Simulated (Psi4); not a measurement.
# PBE/6-311+G(d,p) (density fitting with cc-pvtz-jkfit, sweep point 4) run of CH6AlFSi (SMILES C[SiH2][AlH][F])

What is the vertical electron affinity of CH6AlFSi at PBE/6-311+G** (density fitting with cc-pvtz-jkfit, sweep point 4)? 

The calculation is run with Psi4 1.11.

4 further runs of the same task are left out: 4 that didn't finish. Runs told in other sessions of the task aren't counted.

## 1. Starting point

The species is CH6AlFSi (10 atoms), meant as a singlet with charge 0. As SMILES, `C[SiH2][AlH][F]`. The coordinates come from a PBE0-D4/def2-TZVP relaxation. This is one conformer, not always the lowest.

Bond lengths: C1–Si2 1.882 Å, Si2–Al3 2.453 Å, Al3–F4 1.655 Å, C1–H5 1.092 Å, C1–H6 1.092 Å, C1–H7 1.092 Å, Si2–H8 1.493 Å, Si2–H9 1.493 Å, Al3–H10 1.586 Å. Some angles: C1–Si2–Al3 113.1°, Si2–Al3–F4 117.3°, C1–Si2–H8 109.7°, C1–Si2–H9 109.6°, Al3–Si2–H8 109.0°, Al3–Si2–H9 108.9°, Si2–C1–H5 110.6°, Si2–C1–H6 111.0°, Si2–C1–H7 111.0°, Si2–Al3–H10 127.4°.

## 2. A single-point energy at PBE/6-311+G(d,p) (density fitting with cc-pvtz-jkfit, sweep point 4)

job.dat reads:

```
memory 1600 mb

molecule molecule1 {
  0 1
  C      0.209300     1.522100    -0.549700
  Si    -0.487300     0.185700     0.578100
  Al     0.320500    -2.061900     0.018500
  F     -0.271300    -3.324400     0.910100
  H     -0.171000     2.504900    -0.262800
  H     -0.069900     1.340800    -1.589900
  H      1.299800     1.551100    -0.495300
  H     -1.978700     0.198000     0.509600
  H     -0.129200     0.490400     1.995500
  H      1.361100    -2.457900    -1.111000
  symmetry c1
}

set basis 6-311+G**
set reference rks
set puream true
set scf_type df
set dft_radial_points 99
set dft_spherical_points 590
set df_basis_scf cc-pvtz-jkfit

energy_value = energy('pbe')
print_variables()
```

Launch:

```console
$ psi4 -n 1 job.dat job.out
```

job.out:

```text
[...]
  Running in c1 symmetry.
[...]
  Nuclear repulsion =  191.941246076337649
[...]
  Multiplicity = 1
[...]
  Nalpha       = 24
  Nbeta        = 24
[...]
    Number of basis functions: 140
[...]
   @DF-RKS iter   1:  -672.63610046951487   -2.76354e-01   7.77880e-03 DIIS/ADIIS
[...]
   @DF-RKS iter   9:  -673.15467342026113   -7.12265e-08   6.09650e-07 DIIS
[...]
    Orbital Energies [Eh]
    ---------------------
    Doubly Occupied:
       1A    -65.382135     2A    -55.383798     3A    -24.213721
       4A     -9.877831     5A     -5.042186     6A     -3.946826
       7A     -3.452247     8A     -3.452150     9A     -3.451784
      10A     -2.554597    11A     -2.548132    12A     -2.544613
      13A     -1.043975    14A     -0.643489    15A     -0.468722
      16A     -0.404481    17A     -0.376116    18A     -0.374146
      19A     -0.350021    20A     -0.349017    21A     -0.318418
      22A     -0.301533    23A     -0.297590    24A     -0.238266
[...]
  @DF-RKS Final Energy:  -673.15467342026113
   => Energetics <=
    Nuclear Repulsion Energy =            191.9412460763376487
    One-Electron Energy =               -1315.4506626338327351
    Two-Electron Energy =                 507.6510463542007869
    DFT Exchange-Correlation Energy =     -57.2963032169668480
    Empirical Dispersion Energy =           0.0000000000000000
    VV10 Nonlocal Energy =                  0.0000000000000000
    Total Energy =                       -673.1546734202611333
[...]
 Multipole Moments:
 ------------------------------------------------------------------------------------
     Multipole            Electronic (a.u.)      Nuclear  (a.u.)        Total (a.u.)
 ------------------------------------------------------------------------------------
 L = 1.  Multiply by 2.5417464519 to convert [e a0] to [Debye]
 Dipole X            :         -0.2903188            0.5408093            0.2504905
 Dipole Y            :        -11.4392639           12.2152278            0.7759639
 Dipole Z            :          2.4049327           -2.8410286           -0.4360959
 Magnitude           :                                                    0.9246865
[...]
```

It took 20 s on 1 thread of Intel Xeon 6975P-C (Granite Rapids), shared host; peak memory 1.1 GiB.

## 3. The doublet anion

ch6alfsi.inp reads:

```
memory 1.6 GB

molecule {
  -1 2
  C      0.209300     1.522100    -0.549700
  Si    -0.487300     0.185700     0.578100
  Al     0.320500    -2.061900     0.018500
  F     -0.271300    -3.324400     0.910100
  H     -0.171000     2.504900    -0.262800
  H     -0.069900     1.340800    -1.589900
  H      1.299800     1.551100    -0.495300
  H     -1.978700     0.198000     0.509600
  H     -0.129200     0.490400     1.995500
  H      1.361100    -2.457900    -1.111000
  symmetry c1
}

set {
  basis 6-311+G**
  reference uks
  puream true
  scf_type df
  dft_radial_points 99
  dft_spherical_points 590
  df_basis_scf cc-pvtz-jkfit
  maxiter 100
}

energy('pbe')
```

Launch:

```console
$ psi4 -n 1 ch6alfsi.inp ch6alfsi.out
```

ch6alfsi.out:

```text
[...]
  Running in c1 symmetry.
[...]
  Nuclear repulsion =  191.941246076337649
[...]
  Multiplicity = 2
[...]
  Nalpha       = 25
  Nbeta        = 24
[...]
    Number of basis functions: 140
[...]
   @DF-UKS iter   1:  -672.55614113186562   -1.96395e-01   8.07959e-03 DIIS/ADIIS
[...]
   @DF-UKS iter  10:  -673.16529799935597   -6.76475e-08   6.97601e-07 DIIS
[...]
   @S^2 Observed:                7.536382678E-01
[...]
    Orbital Energies [Eh]
    ---------------------
    Alpha Occupied:
       1A    -65.219101     2A    -55.169735     3A    -24.027156
       4A     -9.737496     5A     -4.878104     6A     -3.733936
       7A     -3.288531     8A     -3.288438     9A     -3.287077
      10A     -2.338994    11A     -2.336415    12A     -2.333382
      13A     -0.860287    14A     -0.502953    15A     -0.308047
      16A     -0.236856    17A     -0.235897    18A     -0.220945
      19A     -0.168908    20A     -0.168196    21A     -0.148680
      22A     -0.145164    23A     -0.134617    24A     -0.059957
      25A      0.066443
    Alpha Virtual:
[...]
  @DF-UKS Final Energy:  -673.16529799935597
   => Energetics <=
    Nuclear Repulsion Energy =            191.9412460763376487
    One-Electron Energy =               -1323.8250588177270402
    Two-Electron Energy =                 516.1932489233262231
    DFT Exchange-Correlation Energy =     -57.4747341812927885
    Empirical Dispersion Energy =           0.0000000000000000
    VV10 Nonlocal Energy =                  0.0000000000000000
    Total Energy =                       -673.1652979993559711
  UHF NO Occupations:
  HONO-2 :   23  A 1.9998548
  HONO-1 :   24  A 1.9984186
[...]
 Multipole Moments:
 ------------------------------------------------------------------------------------
     Multipole            Electronic (a.u.)      Nuclear  (a.u.)        Total (a.u.)
 ------------------------------------------------------------------------------------
 L = 1.  Multiply by 2.5417464519 to convert [e a0] to [Debye]
 Dipole X            :         -0.9241975            0.5408093           -0.3833882
 Dipole Y            :        -10.4605178           12.2152278            1.7547100
 Dipole Z            :          2.9988694           -2.8410286            0.1578408
 Magnitude           :                                                    1.8030273
[...]
```

Wall time 29 s (1 thread of Intel Xeon 6975P-C (Granite Rapids), shared host); peak memory 1.1 GiB.

## 4. Outcome

Level: PBE/6-311+G** (density fitting with cc-pvtz-jkfit, sweep point 4).

| quantity | value |
| --- | --- |
| singlet CH6AlFSi: total energy | -673.15467 Eh |
| singlet CH6AlFSi: dipole moment | 2.35 D |
| singlet CH6AlFSi: HOMO energy | -6.48 eV |
| singlet CH6AlFSi: LUMO energy | -2.44 eV |
| singlet CH6AlFSi: HOMO–LUMO gap | 4.04 eV |
| doublet anion: total energy | -673.16530 Eh |
| doublet anion: HOMO energy (highest over α and β) | 1.81 eV |
| doublet anion: LUMO energy (lowest over α and β) | 2.37 eV |
| doublet anion: ⟨S²⟩ | 0.754 |
| vertical electron affinity (to the doublet anion) | 0.289 eV |

**Reading.** At fixed nuclei the extra electron is bound by 0.29 eV (6.7 kcal/mol). The HOMO (doublet anion) lies at positive energy, 1.81 eV, from the functional's self-interaction, a short basis or an electron that isn't bound; only total energies against the neutral tell.
